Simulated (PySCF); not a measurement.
**C₂H₇GaO: NMR shifts at several levels of theory**

How much do the NMR shifts of C₂H₇GaO (`C[O][GaH][CH3]`) depend on the level of theory, and what does each level cost?

The runs use PySCF 2.14.0, with density-fitted response routines of our own; the level of theory stands in each step. All values are computed, except where a source is named. Atoms count from 0, in the outputs and in this text.

## (1) Starting geometry

11 atoms, charge 0, multiplicity 1; geometry from: GFN2-xTB. The atoms were then displaced at random by about 0.01 Å, so the start is not that level's minimum.

Bonds of the start (Å): C0–O1 1.39, O1–Ga2 1.71, Ga2–C3 2.07, C0–H4 1.09, C0–H5 1.09, C0–H6 1.12, Ga2–H7 1.57, C3–H8 1.10, C3–H9 1.09, C3–H10 1.05.

## (2) Geometry optimisation at PBE0-D3(BJ)/def2-SVP

The job: settings as JSON, then the geometry in Å.

```
{"job": {"xc": "PBE0", "basis": "def2-SVP", "d3": "d3bj", "grid": 1, "shake": 0.01, "kind": "geom"}, "charge": 0, "multiplicity": 1}
C     -2.189870    -0.508970     0.288410
O     -0.884790    -0.049800     0.123070
Ga     0.514560     0.840170    -0.283400
C      2.287300    -0.039030     0.323800
H     -2.367170    -1.406460    -0.302050
H     -2.403720    -0.689100     1.337540
H     -2.910050     0.270830    -0.059060
H      0.308140     2.197940    -1.041550
H      2.060630    -1.105120     0.454410
H      2.567570     0.351360     1.303990
H      3.055510     0.112340    -0.375890
```

Launch:

```
$ OMP_NUM_THREADS=1 python probes_run.py task.json out
```

The driver reads the jobs from task.json and runs them one after another.

The log of the run:

```text
step   0  E = -2079.70278580  max force = 0.054626
step   1  E = -2079.71312415  max force = 0.017589
step   2  E = -2079.71488918  max force = 0.007436
step   3  E = -2079.71701663  max force = 0.012256
step   4  E = -2079.71817155  max force = 0.011246
step   5  E = -2079.71888428  max force = 0.004880
step   6  E = -2079.71904714  max force = 0.001050
step   7  E = -2079.71905773  max force = 0.000377
optimisation converged
```

It took 34 s on 1 thread of Arm Neoverse V2, shared host; peak memory 0.44 GiB.

Step by step:

```csv
step,energy from step 0 (eV),largest force component (eV/Å)
0,0.0000,2.8090
1,-0.2813,0.9045
2,-0.3293,0.3824
3,-0.3872,0.6302
4,-0.4187,0.5783
5,-0.4381,0.2509
6,-0.4425,0.0540
7,-0.4428,0.0194
```

Close pairs (by a distance rule), those that changed most:

| bond | before (Å) | after (Å) | change (Å) |
| --- | --- | --- | --- |
| Ga2–C3 | 2.070 | 1.952 | -0.118 |
| O1–Ga2 | 1.707 | 1.790 | +0.083 |
| C3–H10 | 1.050 | 1.100 | +0.050 |
| C0–H5 | 1.086 | 1.106 | +0.020 |
| C0–H4 | 1.089 | 1.106 | +0.017 |
| C3–H9 | 1.092 | 1.102 | +0.010 |
| C0–H6 | 1.117 | 1.109 | -0.008 |
| Ga2–H7 | 1.569 | 1.571 | +0.002 |

The next job starts from the end point, and lists it.

| at the end point | value |
| --- | --- |
| point group (found at 0.08 Å tolerance) | C1 |
| rotational constants (GHz, main isotopes) | 15.442, 2.608, 2.296 |
| dipole moment (D) | 0.98 |

## (3) Nuclear shieldings: HF/pcSseg-2

The job: settings as JSON, then the geometry in Å.

```
{"job": {"kind": "nmr", "xc": "HF", "basis": "pcSseg-2", "pop": false}, "charge": 0, "multiplicity": 1}
C     -2.164249    -0.407719     0.242705
O     -0.792443    -0.568252     0.418416
Ga     0.481514     0.564164    -0.128157
C      2.297532    -0.006590     0.302049
H     -2.572808    -1.198992    -0.413337
H     -2.690025    -0.486104     1.212035
H     -2.442940     0.567222    -0.205676
H     -0.047566     1.851936    -0.855917
H      2.329312    -1.093353     0.464407
H      2.632999     0.487839     1.228001
H      3.006799     0.263812    -0.494605
```

Method: GIAO HF/pcSseg-2 NMR shielding, non-relativistic, gas phase.

The log of the run:

```text
final grid: 84520 points
cycle   1  E = -2077.9045989786  dE = -4.150e-01  |g| = 8.194e-01  |ddm| = 2.068e+00
cycle   2  E = -2077.9630414101  dE = -5.844e-02  |g| = 6.358e-01  |ddm| = 5.772e-01
cycle   3  E = -2078.0082066971  dE = -4.517e-02  |g| = 6.597e-02  |ddm| = 2.360e-01
cycle   4  E = -2078.0094126156  dE = -1.206e-03  |g| = 2.239e-02  |ddm| = 7.479e-02
cycle   5  E = -2078.0095096016  dE = -9.699e-05  |g| = 7.179e-03  |ddm| = 1.668e-02
cycle   6  E = -2078.0095199547  dE = -1.035e-05  |g| = 1.658e-03  |ddm| = 6.377e-03
cycle   7  E = -2078.0095208664  dE = -9.117e-07  |g| = 4.562e-04  |ddm| = 1.873e-03
cycle   8  E = -2078.0095209625  dE = -9.610e-08  |g| = 9.738e-05  |ddm| = 7.252e-04
cycle   9  E = -2078.0095209690  dE = -6.512e-09  |g| = 2.465e-05  |ddm| = 1.962e-04
cycle  10  E = -2078.0095209694  dE = -4.120e-10  |g| = 6.533e-06  |ddm| = 4.296e-05
converged SCF energy = -2078.0095209694

GIAO shielding tensors (ppm)
atom      isotropic    diamagn.    paramagn.     s11        s22        s33       span
  0 C      138.227     231.816     -93.589    113.299    113.773    187.608     74.309
  1 O      289.119     391.827    -102.708    154.534    324.836    387.988    233.454
  2 Ga    1484.981    2640.701   -1155.719   1333.963   1357.037   1763.944    429.981
  3 C      200.848     233.893     -33.044    194.486    201.467    206.593     12.107
  4 H       28.102      28.311      -0.209     23.867     25.671     34.769     10.902
  5 H       28.070      28.067       0.002     23.835     25.679     34.695     10.859
  6 H       28.189      29.237      -1.049     23.850     26.557     34.159     10.309
  7 H       26.798      29.796      -2.999     21.136     21.722     37.534     16.398
  8 H       31.579      28.392       3.187     26.007     29.205     39.525     13.518
  9 H       31.879      27.654       4.225     27.215     28.437     39.985     12.770
 10 H       31.811      27.651       4.159     26.946     28.283     40.203     13.257
```

Run time: 19 s. Hardware: 1 thread of Arm Neoverse V2, shared host; peak memory 1.1 GiB.

The references, computed at this level on geometries of the same kind, shield at (ppm): ¹H TMS 31.68, ¹³C TMS 191.5, ¹⁷O H2O 326.3, ⁷¹Ga GaH4- 1831. Their shielding less the atom's gives the shift. The references are single molecules in the gas phase, so shifts against H2O, NH3, PH3, H3PO4 or CFCl3 are not on the usual liquid scales and can be off by tens of ppm. Shifts against hydride references such as AlH4− lie on their own scale. Atoms listed in one row are averaged.

```csv
atoms,environment,σ (ppm),δ (ppm)
C0,methyl carbon bonded to O,138.2,53.2
C3,methyl carbon bonded to Ga,200.8,-9.4
H7,"hydrogen on a Ga bonded to C, O",26.80,4.88
"H4, H5, H6",hydrogen on a methyl carbon bonded to O,28.12,3.56
"H8, H9, H10",hydrogen on a methyl carbon bonded to Ga,31.76,-0.07
O1,"oxygen bonded to C, Ga",289.1,37.2
Ga2,"Ga bonded to C, O, H",1485,346
```

## (4) NMR shieldings: LDA/pcSseg-2

Same as in step 3 but for these lines:

```diff
@@ -1,2 +1,2 @@
-{"job": {"kind": "nmr", "xc": "HF", "basis": "pcSseg-2", "pop": false}, "charge": 0, "multiplicity": 1}
+{"job": {"kind": "nmr", "xc": "LDA", "basis": "pcSseg-2", "pop": false}, "charge": 0, "multiplicity": 1}
 C     -2.164249    -0.407719     0.242705
```

Level: GIAO LDA/pcSseg-2 NMR shielding, non-relativistic, gas phase.

The log of the run:

```text
coarse grid: 40264 points
cycle   1  E = -2075.9884507979  dE = -2.991e-01  |g| = 1.831e+00  |ddm| = 2.265e+00
cycle   2  E = -2073.1286039534  dE =  2.860e+00  |g| = 4.117e+00  |ddm| = 3.838e+00
cycle   3  E = -2076.0613699712  dE = -2.933e+00  |g| = 1.134e+00  |ddm| = 3.735e+00
cycle   4  E = -2076.3051708233  dE = -2.438e-01  |g| = 1.708e-01  |ddm| = 5.990e-01
cycle   5  E = -2076.3097605135  dE = -4.590e-03  |g| = 9.753e-02  |ddm| = 2.846e-01
cycle   6  E = -2076.3122611424  dE = -2.501e-03  |g| = 3.021e-02  |ddm| = 1.086e-01
cycle   7  E = -2076.3124366328  dE = -1.755e-04  |g| = 9.948e-03  |ddm| = 1.742e-02
cycle   8  E = -2076.3124591655  dE = -2.253e-05  |g| = 1.953e-03  |ddm| = 7.406e-03
cycle   9  E = -2076.3124598202  dE = -6.546e-07  |g| = 7.325e-04  |ddm| = 1.341e-03
final grid: 84520 points
cycle  10  E = -2076.3124731437  dE =  2.995e-07  |g| = 1.573e-03  |ddm| = 2.587e-03
cycle  11  E = -2076.3124705597  dE =  2.584e-06  |g| = 3.961e-03  |ddm| = 3.214e-03
cycle  12  E = -2076.3124736129  dE = -3.053e-06  |g| = 5.068e-04  |ddm| = 2.344e-03
cycle  13  E = -2076.3124736712  dE = -5.838e-08  |g| = 3.186e-05  |ddm| = 3.106e-04
cycle  14  E = -2076.3124736715  dE = -2.556e-10  |g| = 9.599e-06  |ddm| = 2.889e-05
converged SCF energy = -2076.3124736715

GIAO shielding tensors (ppm)
atom      isotropic    diamagn.    paramagn.     s11        s22        s33       span
  0 C      116.133     237.484    -121.351     83.301     84.068    181.031     97.731
  1 O      165.635     390.404    -224.769    -80.535    233.818    343.621    424.156
  2 Ga    1109.714    2641.430   -1531.716    926.347   1040.758   1362.037    435.690
  3 C      184.104     240.540     -56.436    169.022    184.545    198.745     29.723
  4 H       26.424      27.781      -1.357     22.523     23.870     32.879     10.356
  5 H       26.418      27.640      -1.222     22.556     23.915     32.783     10.227
  6 H       26.263      28.329      -2.067     22.761     24.024     32.003      9.242
  7 H       24.278      28.154      -3.876     18.279     19.553     35.003     16.724
  8 H       30.412      28.686       1.726     25.273     28.296     37.667     12.394
  9 H       30.755      28.098       2.657     26.357     27.674     38.234     11.876
 10 H       30.622      28.116       2.506     26.164     27.571     38.132     11.967
```

Wall time 34 s (1 thread of Arm Neoverse V2, shared host); peak memory 0.91 GiB.

In short: δ C0 64.1, C3 -3.8, O1 168.7, Ga2 551, H7 6.49, H4 4.40 ppm (means over like atoms).

## (5) NMR shieldings: PBE/pcSseg-2

Same as in step 4 but for these lines:

```diff
@@ -1,2 +1,2 @@
-{"job": {"kind": "nmr", "xc": "LDA", "basis": "pcSseg-2", "pop": false}, "charge": 0, "multiplicity": 1}
+{"job": {"kind": "nmr", "xc": "PBE", "basis": "pcSseg-2", "pop": false}, "charge": 0, "multiplicity": 1}
 C     -2.164249    -0.407719     0.242705
```

Method: GIAO PBE/pcSseg-2 NMR shielding, non-relativistic, gas phase.

The log of the run:

```text
coarse grid: 40264 points
cycle   1  E = -2079.8298859684  dE = -3.034e-01  |g| = 1.736e+00  |ddm| = 2.203e+00
cycle   2  E = -2077.0795125530  dE =  2.750e+00  |g| = 3.962e+00  |ddm| = 3.953e+00
cycle   3  E = -2079.9149558148  dE = -2.835e+00  |g| = 1.061e+00  |ddm| = 3.840e+00
cycle   4  E = -2080.1318384330  dE = -2.169e-01  |g| = 1.671e-01  |ddm| = 5.897e-01
cycle   5  E = -2080.1359113086  dE = -4.073e-03  |g| = 8.443e-02  |ddm| = 2.506e-01
cycle   6  E = -2080.1377371552  dE = -1.826e-03  |g| = 2.689e-02  |ddm| = 9.222e-02
cycle   7  E = -2080.1378719937  dE = -1.348e-04  |g| = 8.767e-03  |ddm| = 1.522e-02
cycle   8  E = -2080.1378905689  dE = -1.858e-05  |g| = 1.619e-03  |ddm| = 7.028e-03
cycle   9  E = -2080.1378911277  dE = -5.588e-07  |g| = 4.076e-04  |ddm| = 1.350e-03
final grid: 84520 points
cycle  10  E = -2080.1379273632  dE =  4.076e-09  |g| = 8.924e-04  |ddm| = 2.235e-03
cycle  11  E = -2080.1379264996  dE =  8.636e-07  |g| = 2.342e-03  |ddm| = 1.820e-03
cycle  12  E = -2080.1379275037  dE = -1.004e-06  |g| = 2.037e-04  |ddm| = 1.357e-03
cycle  13  E = -2080.1379275112  dE = -7.498e-09  |g| = 3.251e-05  |ddm| = 1.261e-04
cycle  14  E = -2080.1379275114  dE = -1.992e-10  |g| = 3.804e-06  |ddm| = 2.189e-05
converged SCF energy = -2080.1379275114

GIAO shielding tensors (ppm)
atom      isotropic    diamagn.    paramagn.     s11        s22        s33       span
  0 C      116.252     237.132    -120.880     84.875     85.791    178.091     93.216
  1 O      175.434     390.943    -215.509    -48.758    239.076    335.983    384.741
  2 Ga    1192.381    2641.865   -1449.485   1038.020   1105.382   1433.741    395.721
  3 C      184.144     239.328     -55.185    172.094    184.446    195.891     23.797
  4 H       26.928      28.010      -1.082     23.056     24.392     33.336     10.280
  5 H       26.925      27.772      -0.847     23.090     24.441     33.243     10.153
  6 H       26.789      28.694      -1.905     23.285     24.546     32.536      9.251
  7 H       25.073      29.034      -3.961     19.142     20.303     35.774     16.632
  8 H       30.886      28.981       1.905     25.864     28.820     37.975     12.111
  9 H       31.190      28.278       2.912     26.920     28.189     38.460     11.540
 10 H       31.090      28.225       2.865     26.727     28.077     38.464     11.737
```

Wall time 41 s (1 thread of Arm Neoverse V2, shared host); peak memory 0.9 GiB.

Key values: δ C0 63.1, C3 -4.8, O1 152.4, Ga2 485, H7 6.11, H4 4.30 ppm (means over like atoms).

## (6) NMR shieldings: BLYP/pcSseg-2

Same as in step 5 but for these lines:

```diff
@@ -1,2 +1,2 @@
-{"job": {"kind": "nmr", "xc": "PBE", "basis": "pcSseg-2", "pop": false}, "charge": 0, "multiplicity": 1}
+{"job": {"kind": "nmr", "xc": "BLYP", "basis": "pcSseg-2", "pop": false}, "charge": 0, "multiplicity": 1}
 C     -2.164249    -0.407719     0.242705
```

Level: GIAO BLYP/pcSseg-2 NMR shielding, non-relativistic, gas phase.

The log of the run:

```text
coarse grid: 40264 points
cycle   1  E = -2080.3054905713  dE = -2.728e-01  |g| = 1.798e+00  |ddm| = 2.202e+00
cycle   2  E = -2077.2149115495  dE =  3.091e+00  |g| = 4.136e+00  |ddm| = 4.555e+00
cycle   3  E = -2080.3967895367  dE = -3.182e+00  |g| = 1.112e+00  |ddm| = 4.440e+00
cycle   4  E = -2080.6348057524  dE = -2.380e-01  |g| = 1.794e-01  |ddm| = 6.228e-01
cycle   5  E = -2080.6394976378  dE = -4.692e-03  |g| = 9.144e-02  |ddm| = 2.755e-01
cycle   6  E = -2080.6417130725  dE = -2.215e-03  |g| = 2.976e-02  |ddm| = 1.036e-01
cycle   7  E = -2080.6418849375  dE = -1.719e-04  |g| = 9.607e-03  |ddm| = 1.798e-02
cycle   8  E = -2080.6419062635  dE = -2.133e-05  |g| = 1.776e-03  |ddm| = 7.588e-03
cycle   9  E = -2080.6419068148  dE = -5.513e-07  |g| = 8.134e-04  |ddm| = 1.394e-03
final grid: 84520 points
cycle  10  E = -2080.6419315493  dE =  3.540e-07  |g| = 1.659e-03  |ddm| = 2.839e-03
cycle  11  E = -2080.6419291326  dE =  2.417e-06  |g| = 3.818e-03  |ddm| = 3.233e-03
cycle  12  E = -2080.6419320921  dE = -2.960e-06  |g| = 5.773e-04  |ddm| = 2.349e-03
cycle  13  E = -2080.6419321640  dE = -7.185e-08  |g| = 3.320e-05  |ddm| = 3.636e-04
cycle  14  E = -2080.6419321642  dE = -2.024e-10  |g| = 1.170e-05  |ddm| = 2.235e-05
converged SCF energy = -2080.6419321642

GIAO shielding tensors (ppm)
atom      isotropic    diamagn.    paramagn.     s11        s22        s33       span
  0 C      111.400     234.265    -122.865     79.925     80.785    173.489     93.565
  1 O      164.078     391.967    -227.889    -63.828    227.933    328.128    391.957
  2 Ga    1177.282    2640.952   -1463.670   1013.800   1099.728   1418.319    404.519
  3 C      179.110     237.643     -58.534    166.794    179.041    191.494     24.700
  4 H       27.075      28.182      -1.107     23.282     24.567     33.375     10.093
  5 H       27.070      28.024      -0.954     23.312     24.620     33.276      9.964
  6 H       26.952      28.671      -1.719     23.583     24.664     32.609      9.027
  7 H       25.262      28.891      -3.629     19.320     20.531     35.935     16.615
  8 H       31.036      29.289       1.748     26.201     29.080     37.829     11.627
  9 H       31.339      28.750       2.589     27.271     28.466     38.279     11.008
 10 H       31.245      28.745       2.500     27.079     28.350     38.306     11.227
```

It took 43 s on 1 thread of Arm Neoverse V2, shared host; peak memory 1.1 GiB.

In short: δ C0 63.6, C3 -4.1, O1 161.1, Ga2 483, H7 6.11, H4 4.34 ppm (means over like atoms).

## (7) Nuclear shieldings: BP86/pcSseg-2

Same as in step 6 but for these lines:

```diff
@@ -1,2 +1,2 @@
-{"job": {"kind": "nmr", "xc": "BLYP", "basis": "pcSseg-2", "pop": false}, "charge": 0, "multiplicity": 1}
+{"job": {"kind": "nmr", "xc": "BP86", "basis": "pcSseg-2", "pop": false}, "charge": 0, "multiplicity": 1}
 C     -2.164249    -0.407719     0.242705
```

Level: GIAO BP86/pcSseg-2 NMR shielding, non-relativistic, gas phase.

The log of the run:

```text
coarse grid: 40264 points
cycle   1  E = -2080.5884284457  dE = -2.990e-01  |g| = 1.734e+00  |ddm| = 2.191e+00
cycle   2  E = -2077.8490877562  dE =  2.739e+00  |g| = 3.965e+00  |ddm| = 3.656e+00
cycle   3  E = -2080.6785413466  dE = -2.829e+00  |g| = 1.042e+00  |ddm| = 3.534e+00
cycle   4  E = -2080.8888706097  dE = -2.103e-01  |g| = 1.748e-01  |ddm| = 5.841e-01
cycle   5  E = -2080.8930728759  dE = -4.202e-03  |g| = 8.523e-02  |ddm| = 2.469e-01
cycle   6  E = -2080.8948944037  dE = -1.822e-03  |g| = 2.798e-02  |ddm| = 9.195e-02
cycle   7  E = -2080.8950380620  dE = -1.437e-04  |g| = 9.311e-03  |ddm| = 1.561e-02
cycle   8  E = -2080.8950588088  dE = -2.075e-05  |g| = 1.818e-03  |ddm| = 7.095e-03
cycle   9  E = -2080.8950594910  dE = -6.821e-07  |g| = 5.649e-04  |ddm| = 1.553e-03
final grid: 84520 points
cycle  10  E = -2080.8950837380  dE =  4.587e-08  |g| = 1.170e-03  |ddm| = 2.348e-03
cycle  11  E = -2080.8950825350  dE =  1.203e-06  |g| = 2.768e-03  |ddm| = 2.142e-03
cycle  12  E = -2080.8950839335  dE = -1.399e-06  |g| = 3.924e-04  |ddm| = 1.577e-03
cycle  13  E = -2080.8950839636  dE = -3.001e-08  |g| = 2.887e-05  |ddm| = 2.389e-04
cycle  14  E = -2080.8950839637  dE = -1.833e-10  |g| = 4.345e-06  |ddm| = 2.308e-05
converged SCF energy = -2080.8950839637

GIAO shielding tensors (ppm)
atom      isotropic    diamagn.    paramagn.     s11        s22        s33       span
  0 C      115.827     236.899    -121.072     84.835     85.629    177.016     92.182
  1 O      173.166     390.551    -217.385    -53.506    237.601    335.401    388.907
  2 Ga    1178.713    2641.877   -1463.163   1018.544   1098.484   1419.111    400.567
  3 C      182.971     239.351     -56.380    170.697    183.282    194.934     24.236
  4 H       26.999      28.069      -1.070     23.166     24.464     33.368     10.201
  5 H       26.997      27.843      -0.846     23.196     24.515     33.279     10.083
  6 H       26.849      28.789      -1.940     23.321     24.635     32.591      9.270
  7 H       25.052      28.978      -3.926     19.119     20.282     35.756     16.637
  8 H       30.903      29.079       1.824     25.934     28.871     37.904     11.970
  9 H       31.210      28.395       2.815     26.986     28.238     38.405     11.419
 10 H       31.103      28.340       2.763     26.788     28.125     38.395     11.607
```

Run time: 47 s. Hardware: 1 thread of Arm Neoverse V2, shared host; peak memory 1.1 GiB.

This run: δ C0 63.3, C3 -3.8, O1 152.9, Ga2 486, H7 6.18, H4 4.29 ppm (means over like atoms).

## (8) Nuclear shieldings: OPBE/pcSseg-2

Same as in step 7 but for these lines:

```diff
@@ -1,2 +1,2 @@
-{"job": {"kind": "nmr", "xc": "BP86", "basis": "pcSseg-2", "pop": false}, "charge": 0, "multiplicity": 1}
+{"job": {"kind": "nmr", "xc": "OPBE", "basis": "pcSseg-2", "pop": false}, "charge": 0, "multiplicity": 1}
 C     -2.164249    -0.407719     0.242705
```

Method: GIAO OPBE/pcSseg-2 NMR shielding, non-relativistic, gas phase.

The log of the run:

```text
coarse grid: 40264 points
cycle   1  E = -2080.8529998715  dE = -3.932e-01  |g| = 1.383e+00  |ddm| = 2.219e+00
cycle   2  E = -2078.7028774362  dE =  2.150e+00  |g| = 3.327e+00  |ddm| = 3.793e+00
cycle   3  E = -2080.9583999579  dE = -2.256e+00  |g| = 7.793e-01  |ddm| = 3.662e+00
cycle   4  E = -2081.0789821240  dE = -1.206e-01  |g| = 2.043e-01  |ddm| = 5.283e-01
cycle   5  E = -2081.0840106844  dE = -5.029e-03  |g| = 6.193e-02  |ddm| = 1.687e-01
cycle   6  E = -2081.0847498940  dE = -7.392e-04  |g| = 2.220e-02  |ddm| = 5.942e-02
cycle   7  E = -2081.0848357320  dE = -8.584e-05  |g| = 7.882e-03  |ddm| = 1.397e-02
cycle   8  E = -2081.0848524182  dE = -1.669e-05  |g| = 1.806e-03  |ddm| = 7.107e-03
cycle   9  E = -2081.0848531427  dE = -7.245e-07  |g| = 5.656e-04  |ddm| = 1.771e-03
final grid: 84520 points
cycle  10  E = -2081.0849251553  dE = -4.638e-08  |g| = 9.094e-04  |ddm| = 2.590e-03
cycle  11  E = -2081.0849249040  dE =  2.513e-07  |g| = 1.432e-03  |ddm| = 1.316e-03
cycle  12  E = -2081.0849253280  dE = -4.240e-07  |g| = 1.420e-04  |ddm| = 7.952e-04
cycle  13  E = -2081.0849253320  dE = -4.000e-09  |g| = 3.645e-05  |ddm| = 1.140e-04
cycle  14  E = -2081.0849253323  dE = -2.660e-10  |g| = 9.442e-06  |ddm| = 2.927e-05
converged SCF energy = -2081.0849253323

GIAO shielding tensors (ppm)
atom      isotropic    diamagn.    paramagn.     s11        s22        s33       span
  0 C      123.630     241.135    -117.505     93.482     95.042    182.365     88.883
  1 O      210.257     391.110    -180.853     21.677    268.600    340.494    318.817
  2 Ga    1270.874    2645.024   -1374.150   1143.259   1155.217   1514.147    370.888
  3 C      190.432     240.540     -50.108    181.316    190.496    199.486     18.170
  4 H       27.141      27.917      -0.776     23.154     24.588     33.680     10.526
  5 H       27.139      27.477      -0.337     23.189     24.629     33.600     10.412
  6 H       27.018      28.922      -1.903     23.299     24.852     32.904      9.605
  7 H       25.472      29.918      -4.446     19.725     20.531     36.161     16.436
  8 H       31.020      28.619       2.401     25.852     28.866     38.343     12.491
  9 H       31.302      27.624       3.678     26.902     28.206     38.798     11.895
 10 H       31.233      27.435       3.799     26.725     28.090     38.885     12.159
```

Run time: 38 s. Hardware: 1 thread of Arm Neoverse V2, shared host; peak memory 1.1 GiB.

Key values: δ C0 60.8, C3 -6.0, O1 119.0, Ga2 424, H7 5.73, H4 4.10 ppm (means over like atoms).

[end of part 1 of 2]
